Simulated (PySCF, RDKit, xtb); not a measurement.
# CH5OSn+: from the formula to a structure, part 2 of 4

Only the formula CH5OSn+ is given (charge +1). Aim: find the structure of lowest free energy at 298.15 K, then its properties.

xtb, the unnamed code and PySCF; isolated molecules.

### 5 A second relaxation of flagged starts

The search flagged some starts as rearranged, broken or without a Lewis structure after GFN2-xTB; these are relaxed at r2SCAN-D4/def2-SVP instead (label ending in r). The first, c258ar:

input.py

```python
# [CH2+][SnH2][OH]
from pyscf import gto, dft
from pyscf.geomopt.geometric_solver import kernel as optimise

mol = gto.Mole()
mol.atom = [
    ('C', (-1.136633, -1.004733, -0.162389)),
    ('O', (0.772428, 1.576740, 0.775195)),
    ('Sn', (0.595856, -0.394872, 0.859249)),
    ('H', (-1.430186, -2.025641, -0.185976)),
    ('H', (-1.783297, -0.254138, -0.614967)),
    ('H', (1.981311, -1.164789, 0.083665)),
    ('H', (0.522371, -0.859796, 2.537229)),
    ('H', (0.795909, 1.740017, -0.215746)),
]
mol.verbose = 3
mol.max_memory = 3720
mol.basis = 'def2-svp'
mol.spin = 0
mol.charge = 1
mol.ecp = {'Sn': 'def2-svp'}
mol.build()

mf = dft.RKS(mol)
mf.xc = 'r2scan'
mf = mf.density_fit(auxbasis='def2-universal-jkfit')
mf.grids.level = 3
mf.disp = 'd4'
mf.conv_tol = 1e-09
mf.max_cycle = 100
converged, mol_eq = optimise(mf, maxsteps=120, convergence_set='GAU')
print('converged:', converged)
print(mol_eq.tostring())

mf.reset(mol_eq)
mol = mol_eq
mf.kernel()
if not mf.converged:
    mf = mf.newton().run(mf.mo_coeff, mf.mo_occ)
e_final = mf.e_tot
print('E(%s) = %.9f' % ('R2SCAN', e_final))
```

Command:

```console
$ OMP_NUM_THREADS=2 python input.py
```

The program printed:

```text
#|     Arguments passed to driver run_optimizer():      |#
convergence_set           GAU
maxiter                   120
----------------------------------------------------------
Custom engine selected.
Bonds will be generated from interatomic distances less than 1.20 times sum of covalent radii
24 internal coordinates being used (instead of 24 Cartesians)
Internal coordinate system (atoms numbered from 1):
Distance 1-3
Distance 1-4
Distance 1-5
Distance 2-3
Distance 2-8
Distance 3-6
Distance 3-7
Angle 3-1-5
Angle 4-1-5
Angle 3-2-8
Angle 1-3-2
Angle 1-3-6
Angle 1-3-7
Angle 2-3-6
Angle 2-3-7
Angle 6-3-7
Out-of-Plane 1-3-4-5
Dihedral 4-1-3-2
Dihedral 4-1-3-6
Dihedral 4-1-3-7
Dihedral 5-1-3-2
Dihedral 5-1-3-6
Dihedral 5-1-3-7
Dihedral 8-2-3-1
Dihedral 8-2-3-6
Dihedral 8-2-3-7
Translation-X 1-8
Translation-Y 1-8
Translation-Z 1-8
Rotation-A 1-8
Rotation-B 1-8
Rotation-C 1-8
> ===== Optimization Info: ====
> Job type: Energy minimization
> Maximum number of optimization cycles: 120
> Initial / maximum trust radius (Angstrom): 0.100 / 0.300
> Convergence Criteria:
> Will converge when all 5 criteria are reached:
>  |Delta-E| < 1.00e-06
>  RMS-Grad  < 3.00e-04
>  Max-Grad  < 4.50e-04
>  RMS-Disp  < 1.20e-03
>  Max-Disp  < 1.80e-03
> === End Optimization Info ===

Geometry optimization cycle 1
Cartesian coordinates (Angstrom)
 Atom        New coordinates             dX        dY        dZ
   C  -1.136633  -1.004733  -0.162389    0.000000  0.000000  0.000000
   O   0.772428   1.576740   0.775195   -0.000000  0.000000  0.000000
  Sn   0.595856  -0.394872   0.859249    0.000000  0.000000  0.000000
[... 4 lines of this table left out ...]
   H   0.795909   1.740017  -0.215746    0.000000  0.000000  0.000000

WARN: Mole.unit (angstrom) is changed to Bohr

converged SCF energy = -330.13043210209
--------------- DFRKS_Scanner gradients ---------------
         x                y                z
0 C    -0.0038059652    -0.0205315032    -0.0100855401
1 O     0.0026293307     0.0065707819     0.0350308633
2 Sn    -0.0298575578    -0.0013678724    -0.0197453839
[... 4 lines of this table left out ...]
7 H    -0.0016472458    -0.0079887856    -0.0279559469
----------------------------------------------
cycle 1: E = -330.130432102  dE = -330.13  norm(grad) = 0.0722866
Step    0 : Gradient = 2.556e-02/3.582e-02 (rms/max) Energy = -330.1304321021
Hessian Eigenvalues: 2.30000e-02 2.30000e-02 2.65816e-02 ... 3.49017e-01 3.81885e-01 4.68926e-01

Geometry optimization cycle 2
Cartesian coordinates (Angstrom)
 Atom        New coordinates             dX        dY        dZ
   C  -1.168715  -1.047678  -0.128514   -0.032082 -0.042945  0.033875
   O   0.812693   1.594172   0.757656    0.040265  0.017432 -0.017539
  Sn   0.646111  -0.381770   0.882235    0.050255  0.013102  0.022986
[... 4 lines of this table left out ...]
   H   0.862609   1.873459  -0.175098    0.066700  0.133442  0.040648
converged SCF energy = -330.139036551889
--------------- DFRKS_Scanner gradients ---------------
         x                y                z
0 C    -0.0016755731    -0.0028171213    -0.0017513881
1 O     0.0040555264     0.0113855912     0.0060146140
2 Sn    -0.0074051723    -0.0095039304    -0.0048346950
[... 4 lines of this table left out ...]
7 H    -0.0012711596    -0.0033548617    -0.0039892547
----------------------------------------------
cycle 2: E = -330.139036552  dE = -0.00860445  norm(grad) = 0.0212683
Step    1 : Displace = 8.263e-02/1.567e-01 (rms/max) Trust = 1.000e-01 (=) Grad = 7.519e-03/1.350e-02 (rms/max) E (change) = -330.1390365519 (-8.604e-03) Quality = 1.113
Hessian Eigenvalues: 2.26545e-02 2.30001e-02 2.61268e-02 ... 3.48757e-01 3.93644e-01 4.68017e-01

[... 8 lines left out ...]
converged SCF energy = -330.141037772171
[... 20 lines left out ...]
converged SCF energy = -330.141902320599
[... 20 lines left out ...]
converged SCF energy = -330.142131022727
[... 20 lines left out ...]
converged SCF energy = -330.142376139291
[... 20 lines left out ...]
converged SCF energy = -330.142559494823
[... 20 lines left out ...]
converged SCF energy = -330.142931926428
[... 20 lines left out ...]
converged SCF energy = -330.142965298769
[... 20 lines left out ...]
converged SCF energy = -330.143802986201
[... 20 lines left out ...]
converged SCF energy = -330.144199989154
[... 20 lines left out ...]
converged SCF energy = -330.144486594836
[... 20 lines left out ...]
converged SCF energy = -330.144519655228
[... 20 lines left out ...]
converged SCF energy = -330.144564085045
[... 20 lines left out ...]
converged SCF energy = -330.144617997924
[... 20 lines left out ...]
converged SCF energy = -330.144655690617
[... 20 lines left out ...]
converged SCF energy = -330.144688218571
[... 20 lines left out ...]
converged SCF energy = -330.144700360144
[... 20 lines left out ...]
converged SCF energy = -330.144705095254
[... 20 lines left out ...]
converged SCF energy = -330.144707459969
[... 20 lines left out ...]
converged SCF energy = -330.14471239563
[... 20 lines left out ...]
converged SCF energy = -330.144737860564
[... 21 lines left out ...]
converged SCF energy = -330.144782652573
[... 20 lines left out ...]
converged SCF energy = -330.144842133421
[... 20 lines left out ...]
converged SCF energy = -330.144894859373
[... 20 lines left out ...]
converged SCF energy = -330.145837298959
[... 21 lines left out ...]
converged SCF energy = -330.147259641395
[... 20 lines left out ...]
converged SCF energy = -330.160352117126
[... 21 lines left out ...]
converged SCF energy = -330.186632604952
[... 21 lines left out ...]
converged SCF energy = -330.137230596382
[... 21 lines left out ...]
converged SCF energy = -330.192909954882
[... 20 lines left out ...]
converged SCF energy = -330.210338221152
[... 20 lines left out ...]
converged SCF energy = -330.208976967548
[... 20 lines left out ...]
converged SCF energy = -330.225140398754
[... 20 lines left out ...]
converged SCF energy = -330.205494666995
[... 21 lines left out ...]
converged SCF energy = -330.22503546374
[... 20 lines left out ...]
converged SCF energy = -330.228077155764
[... 20 lines left out ...]
converged SCF energy = -330.228929076142
[... 20 lines left out ...]
converged SCF energy = -330.22970992199
[... 20 lines left out ...]
converged SCF energy = -330.22980272326
[... 20 lines left out ...]
converged SCF energy = -330.229840937095
[... 20 lines left out ...]
converged SCF energy = -330.229855807936
[... 20 lines left out ...]
converged SCF energy = -330.229864815725
[... 20 lines left out ...]
converged SCF energy = -330.229869462498
[... 20 lines left out ...]
converged SCF energy = -330.229873169576
[... 12 lines left out ...]
Geometry optimization cycle 46
Cartesian coordinates (Angstrom)
 Atom        New coordinates             dX        dY        dZ
   C  -0.804061  -0.469536  -0.215757    0.006854  0.003264 -0.005914
   O  -0.147674   0.748142   0.211582    0.007300  0.004005 -0.008198
  Sn   0.892529  -1.232770   0.842572    0.006660  0.003512 -0.005240
[... 4 lines of this table left out ...]
   H   0.130406   1.305990  -0.537434    0.021710 -0.006209 -0.010748
converged SCF energy = -330.229876041839
--------------- DFRKS_Scanner gradients ---------------
         x                y                z
0 C     0.0000601562    -0.0001885806     0.0001248276
1 O    -0.0002217421     0.0002264831     0.0000344910
2 Sn     0.0002060729    -0.0000986760    -0.0001584255
[... 4 lines of this table left out ...]
7 H     0.0000464952     0.0000609250     0.0000658121
----------------------------------------------
cycle 46: E = -330.229876042  dE = -2.87226e-06  norm(grad) = 0.000533286
Step   45 : Displace = 6.869e-03/1.425e-02 (rms/max) Trust = 3.000e-01 (=) Grad = 1.885e-04/3.188e-04 (rms/max) E (change) = -330.2298760418 (-2.872e-06) Quality = 0.592
Hessian Eigenvalues: 5.46295e-03 1.69565e-02 2.72770e-02 ... 4.36114e-01 5.29759e-01 4.14077e+00

Geometry optimization cycle 47
Cartesian coordinates (Angstrom)
 Atom        New coordinates             dX        dY        dZ
   C  -0.799383  -0.467396  -0.219814    0.004678  0.002140 -0.004056
   O  -0.141934   0.750064   0.206172    0.005739  0.001922 -0.005411
  Sn   0.896167  -1.230686   0.840369    0.003638  0.002084 -0.002204
[... 4 lines of this table left out ...]
   H   0.142602   1.302510  -0.544431    0.012196 -0.003480 -0.006998
converged SCF energy = -330.229876112871
--------------- DFRKS_Scanner gradients ---------------
         x                y                z
0 C     0.0000257022    -0.0001262244     0.0000314153
1 O    -0.0002092190     0.0001513120     0.0001011756
2 Sn     0.0001038578    -0.0000585411    -0.0000909683
[... 4 lines of this table left out ...]
7 H     0.0000839658    -0.0000199222     0.0000278797
----------------------------------------------
cycle 47: E = -330.229876113  dE = -7.10319e-08  norm(grad) = 0.000371971
Step   46 : Displace = 3.548e-03/7.274e-03 (rms/max) Trust = 3.000e-01 (=) Grad = 1.315e-04/2.773e-04 (rms/max) E (change) = -330.2298761129 (-7.103e-08) Quality = 0.041
Hessian Eigenvalues: 4.25993e-03 1.61417e-02 2.71100e-02 ... 4.16703e-01 5.29264e-01 4.09272e+00

Geometry optimization cycle 48
Cartesian coordinates (Angstrom)
 Atom        New coordinates             dX        dY        dZ
   C  -0.795234  -0.465590  -0.223221    0.004149  0.001806 -0.003408
   O  -0.136269   0.751284   0.201571    0.005666  0.001220 -0.004601
  Sn   0.898995  -1.229041   0.839189    0.002828  0.001645 -0.001179
[... 4 lines of this table left out ...]
   H   0.150433   1.301285  -0.549982    0.007831 -0.001225 -0.005550
converged SCF energy = -330.229875899352
--------------- DFRKS_Scanner gradients ---------------
         x                y                z
0 C    -0.0000201204    -0.0000128016    -0.0000437149
1 O    -0.0001296101     0.0000476929     0.0001049481
2 Sn    -0.0000068019    -0.0000196338     0.0000035155
[... 4 lines of this table left out ...]
7 H     0.0000694374    -0.0000739215     0.0000076295
----------------------------------------------
cycle 48: E = -330.229875899  dE = 2.13518e-07  norm(grad) = 0.000220969
Step   47 : Displace = 1.682e-03/3.233e-03 (rms/max) Trust = 1.774e-03 (-) Grad = 7.812e-05/1.735e-04 (rms/max) E (change) = -330.2298758994 (+2.135e-07) Quality = -0.155
Hessian Eigenvalues: 2.76401e-03 1.46915e-02 2.53959e-02 ... 5.09102e-01 5.32441e-01 4.12039e+00

Geometry optimization cycle 49
Cartesian coordinates (Angstrom)
 Atom        New coordinates             dX        dY        dZ
   C  -0.791566  -0.464124  -0.225909    0.003668  0.001466 -0.002687
   O  -0.131084   0.752162   0.197812    0.005185  0.000878 -0.003759
  Sn   0.901367  -1.227782   0.838509    0.002372  0.001259 -0.000680
[... 4 lines of this table left out ...]
   H   0.154447   1.302112  -0.554196    0.004015  0.000827 -0.004214
converged SCF energy = -330.22987608251
--------------- DFRKS_Scanner gradients ---------------
         x                y                z
0 C    -0.0000601017     0.0000742702    -0.0000961054
1 O    -0.0000540309    -0.0000422444     0.0000810894
2 Sn    -0.0001006622     0.0000069533     0.0000768168
[... 4 lines of this table left out ...]
7 H     0.0000253738    -0.0000899095    -0.0000004181
----------------------------------------------
cycle 49: E = -330.229876083  dE = -1.83157e-07  norm(grad) = 0.000268262
Step   48 : Displace = 8.758e-04/1.190e-03 (rms/max) Trust = 8.408e-04 (-) Grad = 9.484e-05/1.355e-04 (rms/max) E (change) = -330.2298760825 (-1.832e-07) Quality = 0.111
Hessian Eigenvalues: 2.76401e-03 1.46915e-02 2.53959e-02 ... 5.09102e-01 5.32441e-01 4.12039e+00
Converged! =D

converged: True
C          -0.79156583       -0.46412401       -0.22590887
O          -0.13108363        0.75216193        0.19781162
Sn          0.90136676       -1.22778232        0.83850947
[... 4 lines of this table left out ...]
H           0.15444725        1.30211175       -0.55419562
converged SCF energy = -330.229876082747
E(R2SCAN) = -330.229876083
```

Wall time 6.5 min (2 threads of Arm Neoverse V1, shared host); peak memory 0.79 GiB.

Energies at r2SCAN-D4/def2-SVP after that relaxation, from the lowest structure of the screen (which was not relaxed at this level):

| label | SMILES | spin | energy (kcal/mol) |
| --- | --- | --- | --- |
| c258ar | [CH2]1[OH+][SnH2]1 | singlet | 53.8 |

[end of part 2 of 4]
